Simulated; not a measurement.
I need energies of removing a hydrogen of C₃H₄OS, SMILES C#CS(C)=O. Use the program through its Python package. Level of theory (for the species named): r2SCAN, 6-31G* basis, multiplicity 1.

```xyz
9

C    -2.0724    0.1322    0.8691
C    -1.1688    0.4668    0.1909
S     0.2326    0.9176   -0.8254
C     1.2269   -0.6225   -0.5237
O     0.7523    1.9018    0.1856
H    -2.9666   -0.0522    1.4549
H     1.2762   -0.8195    0.5562
H     0.6553   -1.4390   -1.0061
H     2.1531   -0.5313   -0.9185
```

The script, `bde_c3h4os.py`:
```python
# -*- coding: utf-8 -*-
'''X-H bond energies and deprotonation of C3H4OS without relaxation.'''

import dft as az
from ase import Atoms

config = {
    'basis': '6-31G*',
    'functional': 'r2scan',
}


def energy_of(molecule, charge=0, unpaired=0):
    calc = molecule.calculation().basis(gaussian=config['basis']).functional(config['functional'])
    if charge:
        calc = calc.charge(charge)
    if unpaired:
        calc = calc.spin('collinear', total=unpaired)
    return calc.run().report['free_energy_ev']

def without(molecule, index):
    rest = az.Crystal.molecule()
    for i, site in enumerate(molecule.cartesian_sites):
        if i != index:
            rest = rest.atom(site.symbol, site.position_ang)
    return rest


def main():
    atoms = Atoms(['C', 'C', 'S', 'C', 'O', 'H', 'H', 'H', 'H'], positions=[
        [-2.0724, 0.1322, 0.8691],
        [-1.1688, 0.4668, 0.1909],
        [0.2326, 0.9176, -0.8254],
        [1.2269, -0.6225, -0.5237],
        [0.7523, 1.9018, 0.1856],
        [-2.9666, -0.0522, 1.4549],
        [1.2762, -0.8195, 0.5562],
        [0.6553, -1.439, -1.0061],
        [2.1531, -0.5313, -0.9185],
    ])
    molecule = az.Crystal.molecule_from_ase(atoms)

    whole = energy_of(molecule, 0)
    hydrogen = energy_of(az.Crystal.molecule().atom('H', (0, 0, 0)), 0, 1)
    print(f'E(molecule) = {whole:.5f} eV, E(H) = {hydrogen:.5f} eV')
    for index in [5, 8]:
        radical = energy_of(without(molecule, index), 0, 1)
        print(f'H{index}: homolysis {(radical + hydrogen - whole):.3f} eV')
        anion = energy_of(without(molecule, index), -1)
        print(f'H{index}: loss of a proton {(anion - whole):.3f} eV')


if __name__ == '__main__':
    main()
```

```console
$ python bde_c3h4os.py
E(molecule) = -16049.77044 eV, E(H) = -13.55744 eV
H5: homolysis 5.586 eV
H5: loss of a proton 16.665 eV
H8: homolysis 4.890 eV
H8: loss of a proton 17.075 eV
```

Total energies depend on the basis set; only differences at equal settings carry meaning. The geometry is a force-field or estimated start, not a minimum of this method, and the basis set is short of its limit. All parts are taken at fixed geometry, without zero-point energy. Anions want diffuse functions, which this basis lacks. Hardware and time: 25 s on 1 thread of Intel(R) Xeon(R) Platinum 8375C CPU @ 2.90GHz (Ice Lake), with other jobs on the host, peak memory 0.26 GiB.

(A comment or docstring line of the script was reworded after the run, the code is as it ran; lines on the test bed's own set-up are left out of the output.)
